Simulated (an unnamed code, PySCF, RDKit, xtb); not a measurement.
# Solving CH8AlFN2, step by step

Only the formula CH8AlFN2 is given. Aim: find the structure of lowest free energy at 400 K, then its properties.

Plan: many cheap relaxations first (GFN2-xTB), then density-functional screening, relaxation at PBE0-D3(BJ)/def2-SVP, vibrations and a final energy. The numbers are computed, not measured.

4 further runs of the same task are left out: 4 set aside as unsound or not needed.

**1. Possible bonding patterns**

A program enumerates the bonding patterns with one Lewis structure each (two rings at most, one unusual centre or charged pair), with their diastereomers. O–O, O–halogen and N–halogen bonds and N–N–N chains are not drawn. That gives 16 candidates.

c030 N[C@H](F)[NH2+][AlH3-]; c144 [CH3][Al@H-]([F])[NH2+]N; c167 N[CH2][Al@H-]([NH3+])[F]; c244 C[NH2+][Al@H-]([NH2])[F]; c349 C[NH][Al@H-]([NH3+])[F]; c423 N[C@H](F)[AlH2-][NH3+]; c473 NC[NH2+][AlH2-][F]; c539 [NH2][Al@H-]([NH3+])[CH2]F; c550 [CH3][Al@-]([NH2])([NH3+])[F]; c616 [NH2][AlH2-][NH2+]CF; c843 FCN[NH2+][AlH3-]; c882 CN[NH2+][AlH2-][F]; c909 [NH3+][AlH2-][NH]CF; c912 N[N@H+]([AlH3-])CF; c917 N[NH2+][AlH2-][CH2]F; c963 C[N@H+](N)[AlH2-][F].

Candidates are built by distance geometry, with a force field where one applies, in up to four conformers (letters a to d).

**Question.** With final energies at CCSD(T)/def2-SVP + MP2/def2-TZVPP - MP2/def2-SVP, which structure will this search put lowest in free energy, and by what margin?

| quantity | value |
| --- | --- |
| lowest structure found | [CH3][Al@-]([NH2])([NH3+])[F], singlet, C1 |
| next finalist | C[NH2+][Al@H-]([NH2])[F], singlet, 18.0 kcal/mol higher in G |
| share at equilibrium, among the finalists | 100.0 % |
| harmonic wavenumbers, lowest and highest (PBE0-D3(BJ)/def2-SVP) | 100 and 3684 cm⁻¹ |
| rotational constants, same geometry | 0.1064, 0.09971, 0.09294 cm⁻¹ |
| dipole moment (PBE0/def2-SVPD) | 4.58 D |
| HOMO energy (PBE0/def2-SVPD) | -6.63 eV |
| LUMO energy (PBE0/def2-SVPD) | -0.38 eV |
| HOMO–LUMO gap (PBE0/def2-SVPD) | 6.25 eV |
| lowest excitation (TD-PBE0/def2-SVPD) | 5.24 eV (f = 0.061) |
| lowest triplet excitation, same level, Tamm-Dancoff | 5.04 eV |
| vertical ionisation energy | 8.83 eV |
| vertical electron affinity | -0.69 eV (unbound: the value depends on the basis) |
| vertical triplet less singlet | +5.32 eV |

The search ends on `[CH3][Al@-]([NH2])([NH3+])[F]`. Among the finalists first place is clear (18.0 kcal/mol); structures outside the list aren't covered. HF/STO-3G, r2SCAN-D4/def2-SVP, PBE0-D3(BJ)/def2-SVP, HF/def2-SVP and MP2/def2-SVP already put its bonding pattern lowest among the structures in one piece; GFN2-xTB favours the singlet C[NH2+][Al@H-]([NH2])[F]. 4 minima inside the window were never screened. The search is not exhaustive (a finite list of starts, one conformer a finalist), so a lower isomer can't be ruled out. Patterns outside the rules of the enumeration were met only by chance.
